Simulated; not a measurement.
# MoP3Pt2: one candidate structure, part 2 of 3

Aim: relax MoP3Pt2 from this start, MAX phase (312) type (P6_3/mmc, No. 194), and see where it ends.

DFT PBE, scalar-relativistic, plane waves, PAW. The steps go on from the part before.

### Step 3. Rough relaxation on the coarse mesh

The input, input.yaml:

```yaml
crystal:
  lattice:
    - [3.3666597452, 0.0, 0.0]
    - [-1.6833298726, 2.9156128652, 0.0]
    - [0.0, 0.0, 19.410383547]
  atoms:
    - { symbol: Mo, position: [0.0, 0.0, 0.25] }
    - { symbol: Mo, position: [0.0, 0.0, 0.75] }
    - { symbol: P, position: [0.0, 0.0, 0.5] }
    - { symbol: P, position: [0.0, 0.0, 0.0] }
    - { symbol: P, position: [0.3333333333, 0.6666666667, 0.365] }
    - { symbol: P, position: [0.6666666667, 0.3333333333, 0.865] }
    - { symbol: P, position: [0.6666666667, 0.3333333333, 0.635] }
    - { symbol: P, position: [0.3333333333, 0.6666666667, 0.135] }
    - { symbol: Pt, position: [0.3333333333, 0.6666666667, 0.928] }
    - { symbol: Pt, position: [0.6666666667, 0.3333333333, 0.428] }
    - { symbol: Pt, position: [0.6666666667, 0.3333333333, 0.072] }
    - { symbol: Pt, position: [0.3333333333, 0.6666666667, 0.572] }
basis:
  ecutwfc: 420
kpoints:
  mp_grid: { grid: [6, 6, 1] }
hamiltonian:
  xc: pbe
scf:
  occupations: { method: gaussian, width: 0.1 }
  lower_state_search: "off"
output:
  forces: true
  stress: true
  eigenvalues: true
relax:
  adjacent_minimum: "off"
  f_tol: 0.04
  max_steps: 70
  cell: { stress_tol: 0.4 }
```

Launch:

```
> dft run input.yaml --threads 1 --pin off --max-ram 2560MiB --backend cpu --events-out ev --progress --plain --runs-dir out
```

Output:

```text
Warning: RAYON_NUM_THREADS=1 ignored (pool sized by the plan → 1); use --threads N
Engine: dft, aarch64-unknown-linux-gnu
Pseudopotentials: kind: paw
Pseudopotential: Mo, paw, valence charge 14, recommended cutoff 420 eV (normal), Mo.paw
Pseudopotential: P, paw, valence charge 5, recommended cutoff 420 eV (normal), P.paw
Pseudopotential: Pt, paw, valence charge 18, recommended cutoff 420 eV (normal), Pt.paw
Functional definition: PBE
  parameter kappa = 0.804
  parameter beta = 0.06672455060314922
  exchange = pbe_x(kappa = kappa, mu = beta*pi^2/3)
  correlation = pbe_c(beta = beta)
Crystal: 12 atoms, lattice volume = 190.530 Å³
Basis set: ecut = 420 eV, 3761 PW (Γ), exchange–correlation on 48×48×270 points (8 copies of the dense FFT grid, shifted against one another)
Bands: 78, of which v1, the nominal top of the filled ones, is band 65 counted from 1 (64 counted from 0)
Symmetry: 24 space group operations
Space group: P63/mmc (ITA 194), of the structure as read, at distance tolerance 5.8e-5 Å
k-points: 7 of 36
Non-local potential: Mo, projectors of the file, l = 0: 3, l = 1: 2, l = 2: 2, l = 3: 1
Non-local potential: P, projectors of the file, l = 0: 2, l = 1: 2, l = 2: 2
Non-local potential: Pt, projectors of the file, l = 0: 3, l = 1: 2, l = 2: 2, l = 3: 1
PAW form: soft (Blöchl's): semilocal exchange-correlation on the pseudo side does not see the compensation charge
PAW one-centre angular grid: Mo, 590 points (default); XC on 64 Gauss nodes
PAW one-centre angular grid: P, 110 points (default); XC on 64 Gauss nodes
PAW one-centre angular grid: Pt, 590 points (default); XC on 64 Gauss nodes
Initial density: superposition of atomic densities (neutral atoms: chi_scale 0, normalization atom), corrected by the library's trained network
Initial wavefunctions: pseudopotential atomic-orbital guess
Functional: x = pbe(κ = 0.804, μ = 0.2195149727645171), c = pbe(β = 0.06672455060314922)
SCF iter   1: F=—  HF=-64533.448230 eV  |F-HF|=—  |Δ(HF+E_count)|=         —  Δρ=9.97e-3  dr2=1.32e0  ethr=1.77e-3  ⟨swp⟩=8.7  Hψ=2361  notcnv=0
preconditioner: auto → Kerker (q_TF=auto, 2.560 Å⁻¹)  [metal: Δε(μ)=0.099 eV  Ē_g=6.970 eV  σ=0.100 eV  W_gap=0.47  n_scr=68 (ndim 8)  ℏωp=24.4 eV  f_vac=0.000  D(μ)=7.46/eV (n_scr^D=70)]
SCF iter   2: F=—  HF=-64533.408183 eV  |F-HF|=—  |Δ(HF+E_count)|=   4.00e-2  Δρ=5.73e-3  dr2=5.13e-1  ethr=1.02e-3  ⟨swp⟩=1.0  Hψ=630  notcnv=0
preconditioner: auto → Resta (q_TF=auto, 2.560 Å⁻¹)  ε∞=13.3  [insulator: Δε(μ)=0.132 eV  Ē_g=6.952 eV  σ=0.100 eV  W_gap=0.60  n_scr=68 (ndim 8)  ℏωp=24.4 eV  f_vac=0.000  D(μ)=7.46/eV (n_scr^D=70)  ε∞_Penn≈13.3]
SCF iter   3: F=—  HF=-64533.385070 eV  |F-HF|=—  |Δ(HF+E_count)|=   2.31e-2  Δρ=1.18e-3  dr2=4.53e-3  ethr=3.95e-4  ⟨swp⟩=1.4  Hψ=526  notcnv=0
SCF iter   4: F=—  HF=-64533.384800 eV  |F-HF|=—  |Δ(HF+E_count)|=   2.70e-4  Δρ=3.55e-4  dr2=2.11e-4  ethr=3.48e-6  ⟨swp⟩=2.0  Hψ=683  notcnv=0
SCF iter   5: F=—  HF=-64533.384799 eV  |F-HF|=—  |Δ(HF+E_count)|=   1.25e-6  Δρ=8.55e-5  dr2=1.66e-5  ethr=1.62e-7  ⟨swp⟩=2.0  Hψ=646  notcnv=0
SCF iter   6: F=—  HF=-64533.384614 eV  |F-HF|=—  |Δ(HF+E_count)|=   1.85e-4  Δρ=1.78e-5  dr2=6.39e-7  ethr=1.28e-8  ⟨swp⟩=2.0  Hψ=683  notcnv=0  defer=1
SCF iter   7: F=-64533.384614 eV  HF=-64533.384614 eV  |F-HF|=2.78e-8  |Δ(HF+E_count)|=   2.34e-7  Δρ=3.89e-6  dr2=5.13e-8  ethr=7.69e-11  ⟨swp⟩=10.9  Hψ=2369  notcnv=0
SCF 1 converged in 7 iterations: F = -64533.384614 eV  dr2 = 5.13e-8
relax step   1: F+E_penalty+E_count = -64533.38461393 eV  Δ(F+E_penalty+E_count) = +0.000e0 eV  max|allowed force component| = 4.322e0 eV/Å  Δτ_max = 0.0000 Å  P = +14.062 GPa  Ω = 190.530 Å³  (7 SCF iters, dr2 threshold 1.00e-7 eV, accepted)
Crystal: 12 atoms, lattice volume = 194.563 Å³
Basis set: ecut = 420 eV, 3809 PW (Γ), exchange–correlation on 48×48×270 points (8 copies of the dense FFT grid, shifted against one another)
Initial density: handed on by an earlier stage of this run
Initial wavefunctions: those handed on with the density
iter 1 solved again at ethr=4.73e-4 eV; its pass at ethr=3.10e-3 eV (dr2=6.15e-1 eV) is discarded
SCF iter   1: F=—  HF=-64536.733931 eV  |F-HF|=—  |Δ(HF+E_count)|=         —  Δρ=2.15e-2  dr2=6.12e-1  ethr=4.73e-4  ⟨swp⟩=1.0  Hψ=2862  notcnv=0
preconditioner: auto → Kerker (q_TF=auto, 2.551 Å⁻¹)  [metal: Δε(μ)=0.018 eV  Ē_g=6.624 eV  σ=0.100 eV  W_gap=0.10  n_scr=68 (ndim 8)  ℏωp=24.1 eV  f_vac=0.000  D(μ)=9.63/eV (n_scr^D=96)]
SCF iter   2: F=—  HF=-64536.672997 eV  |F-HF|=—  |Δ(HF+E_count)|=   6.09e-2  Δρ=1.18e-2  dr2=2.04e-1  ethr=4.71e-4  ⟨swp⟩=1.0  Hψ=546  notcnv=0
SCF iter   3: F=—  HF=-64536.647398 eV  |F-HF|=—  |Δ(HF+E_count)|=   2.56e-2  Δρ=9.12e-4  dr2=2.77e-3  ethr=1.57e-4  ⟨swp⟩=2.6  Hψ=788  notcnv=0
SCF iter   4: F=—  HF=-64536.647494 eV  |F-HF|=—  |Δ(HF+E_count)|=   9.59e-5  Δρ=2.53e-4  dr2=1.24e-4  ethr=2.13e-6  ⟨swp⟩=1.6  Hψ=648  notcnv=0
SCF iter   5: F=—  HF=-64536.647353 eV  |F-HF|=—  |Δ(HF+E_count)|=   1.40e-4  Δρ=6.53e-5  dr2=9.92e-6  ethr=9.55e-8  ⟨swp⟩=2.3  Hψ=776  notcnv=0
SCF iter   6: F=—  HF=-64536.647354 eV  |F-HF|=—  |Δ(HF+E_count)|=   5.97e-7  Δρ=1.79e-5  dr2=2.05e-6  ethr=9.23e-10  ⟨swp⟩=10.7  Hψ=2322  notcnv=0
SCF iter   7: F=-64536.647354 eV  HF=-64536.647354 eV  |F-HF|=1.16e-7  |Δ(HF+E_count)|=   1.42e-8  Δρ=5.32e-6  dr2=1.61e-7  ethr=9.23e-10  ⟨swp⟩=3.3  Hψ=1444  notcnv=0
SCF 2 converged in 7 iterations: F = -64536.647354 eV  dr2 = 1.61e-7
relax step   2: F+E_penalty+E_count = -64536.64735383 eV  Δ(F+E_penalty+E_count) = -3.263e0 eV  max|allowed force component| = 2.984e0 eV/Å  Δτ_max = 0.1947 Å  P = -0.020 GPa  Ω = 194.563 Å³  energy of the carried Pulay correction = -1.367e-3 eV  (7 SCF iters, dr2 threshold 1.20e-6 eV, accepted)
Crystal: 12 atoms, lattice volume = 187.236 Å³
Basis set: ecut = 420 eV, 3687 PW (Γ), exchange–correlation on 48×48×270 points (8 copies of the dense FFT grid, shifted against one another)
iter 1 solved again at ethr=1.69e-3 eV; its pass at ethr=3.10e-3 eV (dr2=2.19e0 eV) is discarded
SCF iter   1: F=—  HF=-64538.910410 eV  |F-HF|=—  |Δ(HF+E_count)|=         —  Δρ=1.89e-2  dr2=2.21e0  ethr=1.69e-3  ⟨swp⟩=1.0  Hψ=2560  notcnv=0
preconditioner: auto → Kerker (q_TF=auto, 2.567 Å⁻¹)  [metal: Δε(μ)=0.027 eV  Ē_g=6.716 eV  σ=0.100 eV  W_gap=0.15  n_scr=68 (ndim 8)  ℏωp=24.6 eV  f_vac=0.000  D(μ)=11.41/eV (n_scr^D=108)]
SCF iter   2: F=—  HF=-64538.813333 eV  |F-HF|=—  |Δ(HF+E_count)|=   9.71e-2  Δρ=1.06e-2  dr2=8.29e-1  ethr=1.69e-3  ⟨swp⟩=1.0  Hψ=546  notcnv=0
SCF iter   3: F=—  HF=-64538.754961 eV  |F-HF|=—  |Δ(HF+E_count)|=   5.84e-2  Δρ=1.25e-3  dr2=4.12e-3  ethr=6.37e-4  ⟨swp⟩=1.3  Hψ=548  notcnv=0
SCF iter   4: F=—  HF=-64538.754651 eV  |F-HF|=—  |Δ(HF+E_count)|=   3.10e-4  Δρ=2.98e-4  dr2=1.25e-3  ethr=3.17e-6  ⟨swp⟩=2.0  Hψ=852  notcnv=0
SCF iter   5: F=—  HF=-64538.754566 eV  |F-HF|=—  |Δ(HF+E_count)|=   8.54e-5  Δρ=1.17e-4  dr2=2.61e-5  ethr=9.60e-7  ⟨swp⟩=1.7  Hψ=536  notcnv=0
SCF iter   6: F=—  HF=-64538.754400 eV  |F-HF|=—  |Δ(HF+E_count)|=   1.66e-4  Δρ=3.00e-5  dr2=3.18e-6  ethr=2.00e-8  ⟨swp⟩=2.1  Hψ=799  notcnv=0
SCF iter   7: F=-64538.754400 eV  HF=-64538.754400 eV  |F-HF|=6.00e-8  |Δ(HF+E_count)|=   2.16e-7  Δρ=9.46e-6  dr2=2.18e-7  ethr=9.23e-10  ⟨swp⟩=8.3  Hψ=2228  notcnv=0
SCF 3 converged in 7 iterations: F = -64538.754400 eV  dr2 = 2.18e-7
relax step   3: F+E_penalty+E_count = -64538.75440040 eV  Δ(F+E_penalty+E_count) = -2.107e0 eV  max|allowed force component| = 1.973e0 eV/Å  Δτ_max = 0.1991 Å  P = +0.563 GPa  Ω = 187.236 Å³  energy of the carried Pulay correction = +1.138e-3 eV  (7 SCF iters, dr2 threshold 1.20e-6 eV, accepted)
[... 12 lines left out ...]
relax step   4: F+E_penalty+E_count = -64539.61466890 eV  Δ(F+E_penalty+E_count) = -8.603e-1 eV  max|allowed force component| = 4.241e-1 eV/Å  Δτ_max = 0.1835 Å  P = -2.845 GPa  Ω = 188.099 Å³  energy of the carried Pulay correction = +8.379e-4 eV  (7 SCF iters, dr2 threshold 1.20e-6 eV, accepted)
[... 11 lines left out ...]
relax step   5: F+E_penalty+E_count = -64539.68336145 eV  Δ(F+E_penalty+E_count) = -6.869e-2 eV  max|allowed force component| = 9.491e-2 eV/Å  Δτ_max = 0.0496 Å  P = +1.300 GPa  Ω = 184.413 Å³  energy of the carried Pulay correction = +2.129e-3 eV  (6 SCF iters, dr2 threshold 1.20e-6 eV, accepted)
[... 11 lines left out ...]
relax step   6: F+E_penalty+E_count = -64539.69133924 eV  Δ(F+E_penalty+E_count) = -7.978e-3 eV  max|allowed force component| = 1.169e-2 eV/Å  Δτ_max = 0.0109 Å  P = +0.031 GPa  Ω = 185.719 Å³  energy of the carried Pulay correction = +1.669e-3 eV  (6 SCF iters, dr2 threshold 1.20e-6 eV, accepted)
Basis set: ecut = 420 eV, 3663 PW (Γ), exchange–correlation on 48×48×256 points (8 copies of the dense FFT grid, shifted against one another)
Initial wavefunctions: pseudopotential atomic-orbital guess (no wavefunctions were taken with the density)
iter 1 solved again at ethr=5.66e-8 eV; its pass at ethr=3.10e-3 eV (dr2=7.36e-5 eV) is discarded
SCF iter   1: F=—  HF=-64539.690030 eV  |F-HF|=—  |Δ(HF+E_count)|=         —  Δρ=7.61e-5  dr2=1.74e-6  ethr=5.66e-8  ⟨swp⟩=3.7  Hψ=3634  notcnv=0
preconditioner: auto → Kerker (q_TF=auto, 2.571 Å⁻¹)  [metal: Δε(μ)=0.073 eV  Ē_g=6.787 eV  σ=0.100 eV  W_gap=0.39  n_scr=68 (ndim 8)  ℏωp=24.7 eV  f_vac=0.000  D(μ)=14.77/eV (n_scr^D=166)]
SCF iter   2: F=—  HF=-64539.689996 eV  |F-HF|=—  |Δ(HF+E_count)|=   3.43e-5  Δρ=3.83e-5  dr2=4.30e-7  ethr=1.34e-9  ⟨swp⟩=2.6  Hψ=957  notcnv=0
SCF iter   3: F=—  HF=-64539.689996 eV  |F-HF|=—  |Δ(HF+E_count)|=   4.24e-7  Δρ=3.40e-6  dr2=1.12e-8  ethr=3.31e-10  ⟨swp⟩=2.0  Hψ=993  notcnv=0
iter 4 did not close the SCF: its close was put off for the readings that it lacked (scf_convergence_deferred on its scf_iter line)
SCF iter   4: F=-64539.689996 eV  HF=-64539.689996 eV  |F-HF|=8.59e-10  |Δ(HF+E_count)|=   5.56e-9  Δρ=6.87e-7  dr2=2.03e-9  ethr=8.58e-12  ⟨swp⟩=2.7  Hψ=955  notcnv=0
iter 5 did not close the SCF: its close was put off for the readings that it lacked (scf_convergence_deferred on its scf_iter line)
SCF iter   5: F=-64539.689996 eV  HF=-64539.689996 eV  |F-HF|=2.18e-10  |Δ(HF+E_count)|=  8.73e-11  Δρ=2.01e-7  dr2=3.28e-10  ethr=1.56e-12  ⟨swp⟩=2.3  Hψ=818  notcnv=0
SCF iter   6: F=-64539.689996 eV  HF=-64539.689996 eV  |F-HF|=1.46e-11  |Δ(HF+E_count)|=    0.00e0  Δρ=4.40e-8  dr2=7.79e-12  ethr=1.00e-12  ⟨swp⟩=2.9  Hψ=1388  notcnv=0
SCF 7 converged in 6 iterations: F = -64539.689996 eV  dr2 = 7.79e-12
relax step   7: F+E_penalty+E_count = -64539.68999605 eV  Δ(F+E_penalty+E_count) = +1.343e-3 eV  max|allowed force component| = 1.175e-2 eV/Å  Δτ_max = 0.0000 Å  P = +0.021 GPa  Ω = 185.719 Å³  stress off target by 1.50e-1 GPa  SCF on the basis re-selected at this cell (its energy is not comparable with the rows above)  (6 SCF iters)
basis re-selected at this cell: Δ(F+E_penalty+E_count) = +1.343e-3 eV, ΔP = -0.010 GPa vs the last step (what re-selecting the basis moved, of the pressure what is left beyond the Pulay correction that the steps carried, after the strain that the cell walked since its last selection, with what the two solves' SCF thresholds leave and, on support functions, any second-order correction that the steps lacked; it is no measure of the basis error at this ecutwfc). The dense FFT grid was sized anew with the basis: this SCF ran on 24×24×128 points, the steps before it on 24×24×135, so part of this shift can come from that change (see relax.cell in the input reference). This SCF's stress stands 1.50e-1 GPa from its target on what of the cell is left free (relax.cell.stress_tol is 4.00e-1 GPa) and its largest allowed force component is 1.17e-2 eV/Å (relax.f_tol is 4.00e-2 eV/Å): within both
SCF converged after 6 iterations
Free energy (F): -64539.689996 eV
Harris-Foulkes:  -64539.689996 eV  (|F-HF|=1.46e-11)
Internal energy: -64539.616145 eV  (E = F + TS)
E sigma→0 (E₀):  -64539.653071 eV
Entropy (-TS):   -0.073851 eV (-6.154 meV/atom)
Fermi energy:    16.016945 eV
--- Per-component energies (eV) ---
  E_band       = -1015.518886
  E_kinetic    = 3870.847542
  E_local      = -10712.380027  (includes V_loc(G=0)·N_el)
  E_nonlocal   = 1285.851847
  E_hartree    = 4037.828151
  E_xc         = -1789.018985
  E_vxc        = -2042.382895  (∫ρ·V_xc dr)
  E_paw        = -47636.991475  (= ΣΔE_a)
  E_vpaw       = -1493.112592  (= ΣTr[D̂ρ^β])
  E_aug_tail   = 0.000938  (compensation charges beyond the density's cutoff)
  E_ewald      = -13595.754136
  E_smearing   = -0.073851  (= −TS)
  E_closure    = 0.000000  (closes the sum)
  Σ components = -64539.689996   (vs F -64539.689996, Δ=0.00e0)
--- Forces (eV/Å), atoms counted from 1 ---
  atom   1  Mo    -0.00000000     0.00000000    -0.00000000
  atom   2  Mo     0.00000000     0.00000000     0.00000000
  atom   3  P     -0.00000000     0.00000000     0.00000000
  atom   4  P      0.00000000     0.00000000    -0.00000000
  atom   5  P     -0.00000000     0.00000000    -0.01174903
  atom   6  P      0.00000000    -0.00000000    -0.01174903
  atom   7  P      0.00000000    -0.00000000     0.01174903
  atom   8  P      0.00000000     0.00000000     0.01174903
  atom   9  Pt    -0.00000000    -0.00000000     0.00052586
  atom  10  Pt    -0.00000000     0.00000000     0.00052586
  atom  11  Pt    -0.00000000     0.00000000    -0.00052586
  atom  12  Pt     0.00000000    -0.00000000    -0.00052586
  max |Σ_I F_I| component: 5.55e-17 eV/Å
--- Stress (GPa, compression-positive) ---
        0.107070       0.000000      -0.000000
        0.000000       0.107070       0.000000
       -0.000000       0.000000      -0.150311
  P = ⅓ Tr σ = 0.0213 GPa (0.213 kbar)
--- Band table (eV; the first three rows and the last of 7) ---
  k-point 0: bands = ["-82.5205", "-82.5205", "-82.5204", "-82.5204", "-44.8507", "-44.8507", "-36.8559", "-36.8559", "-36.8475", "-36.8475", "-36.7177", "-36.7177", "-36.7176", "-36.7176", "-36.7167", "-36.7167", "-36.7167", "-36.7167", "-18.9647", "-18.9647", "-18.8961", "-18.8961", "-18.8961", "-18.8961", "2.4081", "2.6948", "3.0054", "3.9448", "4.0461", "4.9423", "8.0546", "9.2220", "9.5398", "10.9955", "11.0611", "11.0611", "11.0965", "11.0965", "11.6286", "11.6286", "11.6561", "11.7019", "11.7019", "12.0675", "12.6529", "12.6529", "12.6536", "12.6536", "13.0638", "13.0638", "13.0782", "13.0782", "13.7660", "13.7660", "13.8970", "13.8970", "13.9186", "14.0364", "14.7569", "14.7569", "14.8638", "14.8638", "14.8926", "15.5783", "15.9057", "16.2388", "17.6132", "17.6132", "17.8521", "17.8521", "19.1077", "19.1077", "19.5809", "19.5809", "20.4541", "20.4541", "20.4726", "20.4726"]
  k-point 1: bands = ["-82.5203", "-82.5203", "-82.5202", "-82.5202", "-44.8465", "-44.8465", "-36.8542", "-36.8542", "-36.8469", "-36.8469", "-36.7270", "-36.7270", "-36.7262", "-36.7262", "-36.7202", "-36.7202", "-36.7191", "-36.7191", "-18.9554", "-18.9554", "-18.9482", "-18.9482", "-18.9084", "-18.9084", "2.8674", "3.1235", "3.4038", "4.2352", "4.2740", "4.9917", "8.5701", "9.4461", "9.6383", "10.7171", "10.7567", "11.0248", "11.1693", "11.1819", "11.1964", "11.2749", "11.5903", "11.7469", "11.7549", "11.8577", "11.9480", "12.3371", "12.5193", "12.6011", "12.7849", "12.8603", "13.0522", "13.1003", "13.6175", "13.7147", "13.7637", "13.7837", "14.2284", "14.3172", "14.4438", "14.5982", "14.6617", "14.6892", "15.9393", "15.9571", "16.1640", "16.2664", "17.0825", "17.4299", "17.6689", "17.7296", "18.2606", "18.3915", "19.0062", "19.0666", "19.2290", "19.5331", "19.8953", "20.6352"]
  k-point 2: bands = ["-82.5198", "-82.5198", "-82.5197", "-82.5197", "-44.8380", "-44.8380", "-36.8506", "-36.8506", "-36.8459", "-36.8459", "-36.7458", "-36.7458", "-36.7449", "-36.7449", "-36.7252", "-36.7252", "-36.7239", "-36.7239", "-19.0509", "-19.0509", "-18.9369", "-18.9369", "-18.9328", "-18.9328", "4.0527", "4.2044", "4.3653", "4.7831", "4.8732", "5.1734", "9.1700", "9.6632", "9.7820", "9.8981", "10.0901", "10.3269", "10.6456", "10.6496", "10.8019", "11.0071", "11.0114", "11.0839", "11.3608", "11.6437", "11.7550", "11.8523", "12.6049", "12.7954", "12.8829", "13.1655", "13.1801", "13.3832", "13.4508", "13.5278", "14.0462", "14.2107", "14.3972", "14.4405", "14.9414", "14.9670", "15.0162", "15.1141", "15.1379", "15.3521", "15.6009", "16.1029", "16.9991", "17.0922", "17.3084", "17.7562", "17.7997", "18.1590", "18.6310", "18.8771", "19.5182", "19.8149", "19.8449", "19.8784"]
  k-point 6: bands = ["-82.5194", "-82.5194", "-82.5194", "-82.5194", "-44.8316", "-44.8316", "-36.8465", "-36.8465", "-36.8465", "-36.8465", "-36.7448", "-36.7447", "-36.7438", "-36.7438", "-36.7438", "-36.7438", "-36.7428", "-36.7428", "-19.0510", "-19.0510", "-19.0281", "-19.0281", "-18.9229", "-18.9229", "5.3004", "5.3005", "5.3196", "5.3196", "5.5068", "5.5068", "9.4251", "9.4251", "9.5821", "9.5821", "9.9847", "9.9913", "10.5071", "10.5889", "10.6029", "10.6029", "10.6372", "10.7049", "10.7049", "10.7425", "11.1541", "11.1541", "11.5829", "11.5829", "13.7174", "13.7174", "13.7450", "13.8874", "13.8874", "13.9661", "14.1313", "14.1313", "14.3114", "14.3114", "14.4165", "15.1817", "15.3256", "15.3501", "15.3501", "15.9667", "15.9667", "16.2008", "16.2008", "16.6325", "16.7745", "17.1570", "17.4913", "17.6078", "17.6078", "18.1884", "18.8309", "18.8309", "20.2177", "20.2177"]
--- Relaxed structure (6 steps of the walk, 6 accepted, 1 SCFs on fresh bases) ---
  F+E_penalty+E_count = -64539.68999605 eV   max|allowed force component| = 1.175e-2 eV/Å   (the final SCF, on the basis selected at the relaxed cell)
  cell:  # Å, volume = 185.7187 Å³
    - [3.3750308434174916, -2.253626671094242e-34, 5.258462232553232e-34]
    - [-1.6875154217087458, 2.9228624489555677, -4.580929064090388e-34]
    - [3.0317518409018066e-33, -1.2993222175293456e-33, 18.826497191933992]
  atoms:
    - { symbol: Mo, position: [-4.304602378782053e-34, 5.596389928141207e-35, 0.25000000000000006] }
    - { symbol: Mo, position: [-2.3814156047801297e-33, -1.7523122561884768e-34, 0.7500000000000001] }
    - { symbol: P, position: [-5.9072655192698014e-34, 1.192673263374356e-35, 0.5000000000000001] }
    - { symbol: P, position: [-5.930448977860534e-34, -3.0734272556185334e-34, -5.21330258726153e-20] }
    - { symbol: P, position: [0.3333333333333333, 0.6666666666666666, 0.33326492254234286] }
    - { symbol: P, position: [0.6666666666666666, 0.3333333333333333, 0.8332649225423429] }
    - { symbol: P, position: [0.6666666666666666, 0.3333333333333333, 0.6667350774576571] }
    - { symbol: P, position: [0.3333333333333333, 0.6666666666666666, 0.1667350774576571] }
    - { symbol: Pt, position: [0.3333333333333333, 0.6666666666666666, 0.916150898947672] }
    - { symbol: Pt, position: [0.6666666666666666, 0.3333333333333333, 0.41615089894767193] }
    - { symbol: Pt, position: [0.6666666666666666, 0.3333333333333333, 0.08384910105232804] }
    - { symbol: Pt, position: [0.3333333333333333, 0.6666666666666666, 0.5838491010523281] }
```

Run time: 51 s. Hardware: 1 thread of Arm Neoverse V2, shared host; peak memory 0.49 GiB.

The steps of the relaxation:

| step | energy from step 1 (eV/cell) | largest force component (eV/Å) | pressure (GPa) | volume (Å³) |
| --- | --- | --- | --- | --- |
| 1 | 0.0000 | 4.3220 | 14.06 | 190.53 |
| 2 | -3.2627 | 2.9840 | -0.02 | 194.56 |
| 3 | -5.3698 | 1.9731 | 0.56 | 187.24 |
| 4 | -6.2301 | 0.4241 | -2.84 | 188.10 |
| 5 | -6.2987 | 0.0949 | 1.30 | 184.41 |
| 6 | -6.3067 | 0.0117 | 0.03 | 185.72 |
| 7 | -6.3054 | 0.0117 | 0.02 | 185.72 |

Step 1 is the start. Step 7 repeats the geometry before it on a plane-wave basis chosen anew for that cell, so its energy need not be comparable with the rows above.

|  | before | after | change |
| --- | --- | --- | --- |
| a (Å) | 3.367 | 3.375 | +0.2 % |
| b (Å) | 3.367 | 3.375 | +0.2 % |
| c (Å) | 19.410 | 18.826 | -3.0 % |
| volume (Å³/atom) | 15.88 | 15.48 | -2.5 % |
| shortest distance (Å) | 2.296 | 2.496 | +8.7 % |
| space group (0.01 Å) | P6_3/mmc | P6_3/mmc | same |

The run keeps the 24 symmetry operations of the start, so it could not have lowered the symmetry.

(Part 2 of 3 ends here.)
